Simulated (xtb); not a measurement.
# GFN1-xTB (GBSA ch2cl2, surface grid tight) run of C3H6AlNS (AlMe2(NCS))

Aim: energy and gradient of C3H6AlNS (AlMe2(NCS)). 

The calculation is run with xtb 6.7.1.

4 further runs of the same task are left out: 4 set aside as unsound or not needed.

### Step 1. Starting point

The species is C3H6AlNS (12 atoms), meant as a singlet with charge 0. As SMILES, `[CH3][Al]([CH3])[N]=C=S`. The shape was relaxed beforehand at GFN1-xTB.

Bond lengths: Al1–C2 1.977 Å, Al1–C6 1.976 Å, Al1–N10 1.850 Å, N10–C11 1.205 Å, C11–S12 1.568 Å, C2–H3 1.096 Å, C2–H4 1.095 Å, C2–H5 1.096 Å, C6–H7 1.096 Å, C6–H8 1.095 Å, C6–H9 1.096 Å. Some angles: C2–Al1–C6 134.7°, C2–Al1–N10 112.7°, C6–Al1–N10 112.6°, Al1–N10–C11 177.3°, N10–C11–S12 179.7°, Al1–C2–H3 111.0°, Al1–C2–H4 112.3°, Al1–C2–H5 111.0°, Al1–C6–H7 110.9°, Al1–C6–H8 112.4°.

### Step 2. Energy and forces at GFN1-xTB (GBSA ch2cl2, surface grid tight)

xcontrol reads:

```
$gbsa
   gbsagrid=tight
$end
```

struc.tmol reads:

```
$coord
      0.180336564073      0.361126662416     -0.001644061728  al
      3.880325829784     -0.142674322409      0.087513216831  c
      4.447716098703     -1.176184437228      1.789910790723  h
      4.917823266726      1.647425440926      0.066348284236  h
      4.516502129639     -1.255628523508     -1.538803983283  h
     -2.060387290941      3.345155391290     -0.113024519514  c
     -3.240011029716      3.321666095561     -1.815025250919  h
     -1.004200462626      5.124370332148     -0.107978950761  h
     -3.342188521274      3.372159577611      1.513235988817  h
     -1.593039123060     -2.651247958327      0.022449946361  n
     -2.654025855731     -4.666508589412      0.038191364979  c
     -4.048832708317     -7.279640771806      0.058808276998  s
$end
```

Launch:

```sh
$ xtb struc.tmol --input xcontrol --gfn1 --grad --uhf 0 --gbsa ch2cl2 > out.txt
```

Log:

```text
* xtb version 6.7.1
[...]
[WARNING] Please study the warnings concerning your input carefully
-1- prog_main_parseArguments: The use of '--gfn1' is discouraged, please use '--gfn 1' next time
########################################################################
[...]
      * Solvation model:               GBSA
        Solvent                        ch2cl2
[...]
        Solvent mass                       8.4930E+01 g/mol
[...]
          :  # basis functions                  48          :
[...]
          :  # electrons                        32          :
[...]
          :  Hamiltonian                  GFN1-xTB          :
[...]
          :  net charge                          0          :
          :  unpaired electrons                  0          :
[...]
   *** convergence criteria satisfied after 11 iterations ***
[...]
         ::                     SUMMARY                     ::
         :::::::::::::::::::::::::::::::::::::::::::::::::::::
         :: total energy             -17.745407142255 Eh    ::
         :: total w/o Gsasa/hb       -17.734040504084 Eh    ::
         :: gradient norm              0.011693293605 Eh/a0 ::
         :: HOMO-LUMO gap              4.055477800922 eV    ::
         ::.................................................::
         :: SCC energy               -17.962324130286 Eh    ::
         :: -> electrostatic           0.033322984142 Eh    ::
         :: -> Gsolv                  -0.016153158655 Eh    ::
         ::    -> Gelec               -0.004786520485 Eh    ::
         ::    -> Gsasa               -0.014912514800 Eh    ::
         ::    -> Ghb                  0.000000000000 Eh    ::
         ::    -> Gshift               0.003545876630 Eh    ::
         :: repulsion energy           0.221015772554 Eh    ::
         :: dispersion energy         -0.004098784522 Eh    ::
         :: halogen bond corr.         0.000000000000 Eh    ::
[...]
        16        2.0000           -0.3898636             -10.6087 (HOMO)
        17                         -0.2408275              -6.5533 (LUMO)
[...]
     #   Z sym  total        # sym  WBO       # sym  WBO       # sym  WBO
 ---------------------------------------------------------------------------
     1  13 al   3.128 --     6 c    0.929     2 c    0.928    10 n    0.818
     2   6 c    3.951 --     4 h    0.937     5 h    0.930     3 h    0.930
                             1 al   0.928     6 c    0.175
     3   1 h    0.994 --     2 c    0.930
     4   1 h    0.995 --     2 c    0.937
     5   1 h    0.994 --     2 c    0.930
     6   6 c    3.952 --     8 h    0.938     9 h    0.930     7 h    0.930
                             1 al   0.929     2 c    0.175
     7   1 h    0.994 --     6 c    0.930
     8   1 h    0.995 --     6 c    0.938
     9   1 h    0.994 --     6 c    0.930
    10   7 n    3.349 --    11 c    2.064     1 al   0.818    12 s    0.399
    11   6 c    3.945 --    10 n    2.064    12 s    1.765
[...]
          | TOTAL ENERGY              -17.745407142255 Eh   |
          | GRADIENT NORM               0.011693293605 Eh/α |
          | HOMO-LUMO GAP               4.055477800922 eV   |
           -------------------------------------------------
[...]
```

Standard error:

```text
normal termination of xtb
```

It took 0.057 s on 1 thread of Intel Xeon at 2.70GHz, shared host.

### Step 3. Outcome

At GFN1-xTB (GBSA ch2cl2, surface grid tight):

| quantity | value |
| --- | --- |
| total energy | -17.74541 Eh |
| dipole moment | 5.22 D |
| HOMO energy | -10.61 eV |
| LUMO energy | -6.55 eV |
| HOMO–LUMO gap | 4.06 eV |
| dispersion energy | -10.76 kJ/mol |
| solvent term in the energy | -42.4 kJ/mol |
| largest force on an atom | 0.373 eV/Å |

What this shows: Mulliken charges run from -0.43 on N10 to +0.41 on Al1. The largest force is 0.37 eV/Å: the shape isn't a stationary point for this species at this level.
